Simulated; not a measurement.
# Monolayer Nb2CS2 (M2XT2-hcp type, a generated structure): relaxation and tunnelling images

Aim: relax monolayer Nb2CS2 (M2XT2-hcp type, a generated structure), then simulate its STM images at several biases.

Computed with an electronic-structure code (DFT PBE+D3(BJ), scalar-relativistic, plane waves, PAW, unless a step's input says otherwise).

**1. Starting point**

The structure is trigonal, space group P-3m1 (No. 164). Conventional cell: a = 3.175 Å, b = 3.175 Å, c = 24.131 Å, α = 90.00°, β = 90.00°, γ = 120.00°. Nb (site symmetry 3m) has 3 C at 2.24 Å and 3 S at 2.56 Å as nearest neighbours. Around C (site symmetry -3m) lie 6 Nb at 2.24 Å. S (site symmetry 3m) is surrounded by 3 Nb at 2.56 Å.

As a file:

```
CELL_PARAMETERS angstrom
3.17512 0.00000 0.00000
-1.58756 2.74973 0.00000
0.00000 0.00000 24.13108
ATOMIC_POSITIONS crystal
Nb 0.33333 0.66667 0.55306
Nb 0.66667 0.33333 0.44694
C 0.00000 0.00000 0.50000
S 0.00000 0.00000 0.62704
S 0.00000 0.00000 0.37296
```

Free-standing sheet.

**2. Relaxing the sheet and its cell in the plane**

Contents of input.yaml:

```yaml
crystal:
  lattice:
    - [3.17512, 0.0, 0.0]
    - [-1.58756, 2.74973458, 0.0]
    - [0.0, 0.0, 24.1310826161]
  atoms:
    - { symbol: Nb, position: [0.33333333, 0.66666667, 0.55305711] }
    - { symbol: Nb, position: [0.66666667, 0.33333333, 0.44694289] }
    - { symbol: C, position: [0.0, 0.0, 0.5] }
    - { symbol: S, position: [0.0, 0.0, 0.62703704] }
    - { symbol: S, position: [0.0, 0.0, 0.37296296] }
basis:
  ecutwfc: 420.0
  fft_grid_basis: typed
kpoints:
  mp_grid: { grid: [12, 12, 1] }
hamiltonian:
  xc: pbe
  dispersion: d3bj
  pseudopotentials: { kind: paw }
scf:
  occupations: { method: gaussian, width: 0.05 }
output:
  forces: true
  eigenvalues: true
  stress: true
efield:
  axis: 3
  dipole_correction: true
  ramp_width: 0.04
relax:
  adjacent_minimum: "off"
  f_tol: 0.02
  max_steps: 60
  cell: { fix: [c, alpha, beta], stress_tol: 0.05 }
```

The run is started by

```bash
$ dft run input.yaml --threads 1 --pin off --max-ram 2211MiB --backend cpu --events-out ev --progress --plain --runs-dir out
```

The log of the run:

```text
Warning: RAYON_NUM_THREADS=1 ignored (pool sized by the plan → 1); use --threads N
Engine: dft, aarch64-unknown-linux-gnu
Pseudopotentials: kind: paw
Pseudopotential: Nb, paw, valence charge 13, recommended cutoff 420 eV (normal), Nb.paw
Pseudopotential: C, paw, valence charge 4, recommended cutoff 420 eV (normal), C.paw
Pseudopotential: S, paw, valence charge 6, recommended cutoff 420 eV (normal), S.paw
Functional definition: PBE
  parameter kappa = 0.804
  parameter beta = 0.06672455060314922
  exchange = pbe_x(kappa = kappa, mu = beta*pi^2/3)
  correlation = pbe_c(beta = beta)
Crystal: 5 atoms, lattice volume = 210.682 Å³
Basis set: ecut = 420 eV, 4089 PW (Γ), exchange–correlation on 48×48×324 points (8 copies of the dense FFT grid, shifted against one another)
Bands: 26, of which v1, the nominal top of the filled ones, is band 21 counted from 1 (20 counted from 0)
Symmetry: 6 space group operations
k-points: 19 of 144 (time reversal used)
Non-local potential: Nb, projectors of the file, l = 0: 3, l = 1: 2, l = 2: 2, l = 3: 1
Non-local potential: C, projectors of the file, l = 0: 2, l = 1: 2, l = 2: 1
Non-local potential: S, projectors of the file, l = 0: 2, l = 1: 2, l = 2: 2
PAW form: soft (Blöchl's): semilocal exchange-correlation on the pseudo side does not see the compensation charge
PAW one-centre angular grid: Nb, 590 points (default); XC on 64 Gauss nodes
PAW one-centre angular grid: C, 110 points (default); XC on 64 Gauss nodes
PAW one-centre angular grid: S, 110 points (default); XC on 64 Gauss nodes
Initial density: superposition of atomic densities (neutral atoms: chi_scale 0, normalization atom), corrected by the library's trained network
Initial wavefunctions: pseudopotential atomic-orbital guess
Functional: x = pbe(κ = 0.804, μ = 0.2195149727645171), c = pbe(β = 0.06672455060314922)
SCF iter   1: F=—  HF=-11165.715476 eV  |F-HF|=—  |Δ(HF+E_count)|=         —  Δρ=5.54e-3  dr2=4.25e-1  ethr=1.77e-3  p=0.000 e·Å  D=2.24e-13 V/Å  ΔV_dip=-0.00 eV  dr2_dipole=1.34e-7  V_vac-E_F(+/−)=5.67/5.67 eV  ⟨swp⟩=8.8  Hψ=2924  notcnv=0
efield: sawtooth ramp at fractional position 0.9800 (placed from the atoms, in the widest stretch of the axis that holds none; the zero of the levels goes with the place), width 0.0400; the density the first Hamiltonian is built on has a dipole p = 0.000 e·Å; the dipole correction subtracts the counter field D = 2.24e-13 V/Å, which shifts the + side's vacuum level by -0.00 eV against the − side's; the planar-averaged density in the ramp window peaks in size at 5.6e-6 e/Å³
preconditioner: auto → LDOS  [insulator: Δε(μ)=0.252 eV  Ē_g=7.413 eV  σ=0.050 eV  W_gap=0.71  n_scr=16 (ndim 8)  ℏωp=13.0 eV  f_vac=0.603  D(μ)=1.06/eV (n_scr^D=6)  ε∞_Penn≈4.1  β→1.0]
SCF iter   2: F=—  HF=-11165.782890 eV  |F-HF|=—  |Δ(HF+E_count)|=   6.74e-2  Δρ=8.36e-3  dr2=1.16e0  ethr=1.01e-3  p=-0.000 e·Å  D=-6.88e-5 V/Å  ΔV_dip=0.00 eV  dr2_dipole=2.00e-6  V_vac-E_F(+/−)=6.49/6.48 eV  ⟨swp⟩=3.0  Hψ=898  notcnv=0  defer=17  recentre
SCF iter   3: F=—  HF=-11165.684621 eV  |F-HF|=—  |Δ(HF+E_count)|=   9.83e-2  Δρ=2.08e-3  dr2=4.37e-2  ethr=1.01e-3  p=0.000 e·Å  D=2.77e-5 V/Å  ΔV_dip=-0.00 eV  dr2_dipole=2.90e-7  V_vac-E_F(+/−)=5.85/5.85 eV  ⟨swp⟩=3.1  Hψ=759  notcnv=0  defer=17
SCF iter   4: F=—  HF=-11165.683471 eV  |F-HF|=—  |Δ(HF+E_count)|=   1.15e-3  Δρ=7.02e-4  dr2=2.28e-3  ethr=1.04e-4  p=-0.000 e·Å  D=-6.86e-5 V/Å  ΔV_dip=0.00 eV  dr2_dipole=6.18e-7  V_vac-E_F(+/−)=5.95/5.95 eV  ⟨swp⟩=2.0  Hψ=716  notcnv=0  defer=16
SCF iter   5: F=—  HF=-11165.682983 eV  |F-HF|=—  |Δ(HF+E_count)|=   4.88e-4  Δρ=2.74e-4  dr2=1.65e-4  ethr=5.42e-6  p=-0.000 e·Å  D=-9.25e-6 V/Å  ΔV_dip=0.00 eV  dr2_dipole=1.32e-8  V_vac-E_F(+/−)=5.94/5.94 eV  ⟨swp⟩=2.3  Hψ=769  notcnv=0  defer=16
SCF iter   6: F=—  HF=-11165.682994 eV  |F-HF|=—  |Δ(HF+E_count)|=   1.06e-5  Δρ=1.97e-4  dr2=8.33e-5  ethr=3.93e-7  p=-0.000 e·Å  D=-8.30e-6 V/Å  ΔV_dip=0.00 eV  dr2_dipole=3.57e-10  V_vac-E_F(+/−)=5.95/5.95 eV  ⟨swp⟩=2.8  Hψ=1012  notcnv=0  defer=16
SCF iter   7: F=—  HF=-11165.682939 eV  |F-HF|=—  |Δ(HF+E_count)|=   5.45e-5  Δρ=7.46e-5  dr2=1.74e-5  ethr=1.98e-7  p=0.000 e·Å  D=4.54e-6 V/Å  ΔV_dip=-0.00 eV  dr2_dipole=2.72e-9  V_vac-E_F(+/−)=5.94/5.94 eV  ⟨swp⟩=2.5  Hψ=858  notcnv=0  defer=16
SCF iter   8: F=—  HF=-11165.682935 eV  |F-HF|=—  |Δ(HF+E_count)|=   4.41e-6  Δρ=1.57e-5  dr2=5.11e-7  ethr=4.13e-8  p=-0.000 e·Å  D=-2.57e-6 V/Å  ΔV_dip=0.00 eV  dr2_dipole=4.43e-10  V_vac-E_F(+/−)=5.94/5.94 eV  ⟨swp⟩=2.0  Hψ=838  notcnv=0  defer=16
SCF iter   9: F=-11165.682935 eV  HF=-11165.682935 eV  |F-HF|=2.06e-8  |Δ(HF+E_count)|=   1.78e-7  Δρ=1.79e-6  dr2=9.24e-9  ethr=2.38e-10  p=0.000 e·Å  D=1.82e-6 V/Å  ΔV_dip=-0.00 eV  dr2_dipole=1.92e-10  V_vac-E_F(+/−)=5.94/5.94 eV  ⟨swp⟩=12.8  Hψ=2741  notcnv=0
SCF 1 converged in 9 iterations: F = -11165.682935 eV  dr2 = 9.24e-9
relax step   1: F+E_penalty+E_count = -11165.68293489 eV  Δ(F+E_penalty+E_count) = +0.000e0 eV  max|allowed force component| = 1.590e0 eV/Å  Δτ_max = 0.0000 Å  P = -2.463 GPa  Ω = 210.682 Å³  fix = [c, alpha, beta]  reactions: c -6.302 GPa  (9 SCF iters, dr2 threshold 1.00e-7 eV, accepted)
[... 15 lines left out ...]
relax step   2: F+E_penalty+E_count = -11165.90888086 eV  Δ(F+E_penalty+E_count) = -2.259e-1 eV  max|allowed force component| = 4.456e-1 eV/Å  Δτ_max = 0.1946 Å  P = +0.871 GPa  Ω = 213.976 Å³  energy of the carried Pulay correction = -5.929e-4 eV  fix = [c, alpha, beta]  reactions: c +1.285 GPa  (7 SCF iters, dr2 threshold 5.00e-7 eV, accepted)
[... 12 lines left out ...]
relax step   3: F+E_penalty+E_count = -11165.92101489 eV  Δ(F+E_penalty+E_count) = -1.213e-2 eV  max|allowed force component| = 1.440e-1 eV/Å  Δτ_max = 0.0281 Å  P = -0.155 GPa  Ω = 215.213 Å³  energy of the carried Pulay correction = -8.134e-4 eV  fix = [c, alpha, beta]  reactions: c -0.115 GPa  (6 SCF iters, dr2 threshold 5.00e-7 eV, accepted)
[... 10 lines left out ...]
relax step   4: F+E_penalty+E_count = -11165.92200537 eV  Δ(F+E_penalty+E_count) = -9.905e-4 eV  max|allowed force component| = 1.350e-2 eV/Å  Δτ_max = 0.0051 Å  P = -0.010 GPa  Ω = 214.625 Å³  energy of the carried Pulay correction = -7.087e-4 eV  fix = [c, alpha, beta]  reactions: c -0.069 GPa  (5 SCF iters, dr2 threshold 5.00e-7 eV, accepted)
[... 12 lines left out ...]
relax step   5: F+E_penalty+E_count = -11165.92276872 eV  Δ(F+E_penalty+E_count) = -7.634e-4 eV  max|allowed force component| = 1.355e-2 eV/Å  Δτ_max = 0.0000 Å  P = -0.006 GPa  Ω = 214.625 Å³  fix = [c, alpha, beta]  reactions: c -0.066 GPa  stress off target by 2.42e-2 GPa on what of the cell is left free  SCF on the basis re-selected at this cell (its energy is not comparable with the rows above)  (7 SCF iters)
basis re-selected at this cell: Δ(F+E_penalty+E_count) = -7.634e-4 eV, ΔP = +0.004 GPa vs the last step (what re-selecting the basis moved, of the pressure what is left beyond the Pulay correction that the steps carried, after the strain that the cell walked since its last selection, with what the two solves' SCF thresholds leave and, on support functions, any second-order correction that the steps lacked; it is no measure of the basis error at this ecutwfc). This SCF's stress stands 2.42e-2 GPa from its target on what of the cell is left free (relax.cell.stress_tol is 5.00e-2 GPa) and its largest allowed force component is 1.35e-2 eV/Å (relax.f_tol is 2.00e-2 eV/Å): within both
SCF converged after 7 iterations
Free energy (F): -11165.922769 eV
Harris-Foulkes:  -11165.922769 eV  (|F-HF|=4.37e-11)
Internal energy: -11165.921260 eV  (E = F + TS)
E sigma→0 (E₀):  -11165.922014 eV
Entropy (-TS):   -0.001509 eV (-0.302 meV/atom)
Fermi energy:    0.789383 eV
Dipole field:    D = 0.000001 V/Å  (p = 0.000001 e·Å, saw-weighted, corrected)
Work function:   Φ+ = 5.8639 eV   Φ− = 5.8640 eV
Levels:          The Fermi level and band energies are counted from a zero that moves with the ramp; work functions are not
--- Per-component energies (eV) ---
  E_band       = -699.266657
  E_kinetic    = 1094.271696
  E_local      = -40070.698513  (includes V_loc(G=0)·N_el)
  E_nonlocal   = 319.272392
  E_hartree    = 19425.545903
  E_xc         = -596.070507
  E_vxc        = -663.991988  (∫ρ·V_xc dr)
  E_paw        = -7444.825736  (= ΣΔE_a)
  E_vpaw       = -229.211956  (= ΣTr[D̂ρ^β])
  E_aug_tail   = 0.000021  (compensation charges beyond the density's cutoff)
  E_efield     = 0.000000  (sawtooth field / dipole correction)
  E_vefield    = 0.000000  (∫n·V_field dr)
  E_ewald      = 16108.476482
  E_disp       = -1.892997  (pairwise vdW)
  E_smearing   = -0.001509  (= −TS)
  E_closure    = -0.000000  (closes the sum)
  Σ components = -11165.922769   (vs F -11165.922769, Δ=0.00e0)
--- Forces (eV/Å), atoms counted from 1 ---
  atom   1  Nb    -0.00000000    -0.00000000    -0.01354835
  atom   2  Nb     0.00000000     0.00000000     0.01354698
  atom   3  C     -0.00000000    -0.00000000     0.00000210
  atom   4  S     -0.00000000    -0.00000000    -0.00819406
  atom   5  S      0.00000000     0.00000000     0.00819376
  max |Σ_I F_I| component: 4.34e-7 eV/Å
--- Stress (GPa, compression-positive) ---
        0.024184       0.000000      -0.000000
        0.000000       0.024184      -0.000000
        0.000000      -0.000000      -0.066334
  P = ⅓ Tr σ = -0.0060 GPa (-0.060 kbar)
--- Band table (eV; the first three rows and the last of 19) ---
  k-point 0: bands = ["-54.4782", "-54.4080", "-30.8680", "-30.3784", "-30.3271", "-30.3271", "-30.2689", "-30.2689", "-12.9823", "-12.5806", "-10.2374", "-5.6281", "-3.0658", "-3.0658", "-2.6796", "-1.2525", "-1.2525", "-0.8182", "-0.2225", "-0.2225", "0.6168", "1.4846", "1.4846", "3.1203", "3.1203", "3.7626"]
[... 3 lines left out ...]
--- Relaxed structure (4 steps of the walk, 4 accepted, 1 SCFs on fresh bases) ---
  F+E_penalty+E_count = -11165.92276872 eV   max|allowed force component| = 1.355e-2 eV/Å   (the final SCF, on the basis selected at the relaxed cell)
  cell:  # Å, volume = 214.6247 Å³
    - [3.2046910647649067, -5.4809618857769846e-34, 1.164862394391281e-80]
    - [-1.6023455323824534, 2.775343873367411, 1.391883962081636e-81]
    - [8.853016791734303e-80, 6.332779226139305e-80, 24.1310826161]
  atoms:
    - { symbol: Nb, position: [0.33333333333333337, 0.6666666666666667, 0.551280342082729] }
    - { symbol: Nb, position: [0.6666666666666666, 0.33333333333333337, 0.4487196610205826] }
    - { symbol: C, position: [-3.862139271102179e-24, 2.0545235691330252e-34, 0.499999995422788] }
    - { symbol: S, position: [-5.7947917656718705e-18, -2.3813795914950967e-34, 0.6201693459164781] }
    - { symbol: S, position: [5.794793009313138e-18, 8.825112603775947e-34, 0.379830655557423] }
```

Run time: 1.7 min. Hardware: 1 thread of Arm Neoverse N1, shared host; peak memory 0.44 GiB.

Relaxation path:

| step | E - E(step 1) (eV/cell) | largest force component (eV/Å) |
| --- | --- | --- |
| 1 | 0.0000 | 1.5900 |
| 2 | -0.2259 | 0.4456 |
| 3 | -0.2381 | 0.1440 |
| 4 | -0.2391 | 0.0135 |
| 5 | -0.2398 | 0.0135 |

Step 1 is the start. Step 5 repeats the geometry before it on a plane-wave basis chosen anew for that cell, so its energy need not be comparable with the rows above.

|  | before | after | change |
| --- | --- | --- | --- |
| a (Å) | 3.175 | 3.205 | +0.9 % |
| b (Å) | 3.175 | 3.205 | +0.9 % |
| γ (°) | 120.00 | 120.00 | -0.0 % |
| thickness between outer atoms (Å) | 6.131 | 5.800 | -5.4 % |

The cell repeats along c, and a dipole correction in the vacuum removes the field between the copies.

Read from this run: work function 5.86 eV.

**3. The cell for the images**

Clean surface before relaxation. Its planes from the bottom up:

| plane | atoms per cell | height over the lowest (Å) |
| --- | --- | --- |
| 1 | S | 0.00 |
| 2 | Nb | 1.66 |
| 3 | C | 2.90 |
| 4 | Nb | 4.14 |
| 5 | S | 5.80 |

[end of part 1 of 3]
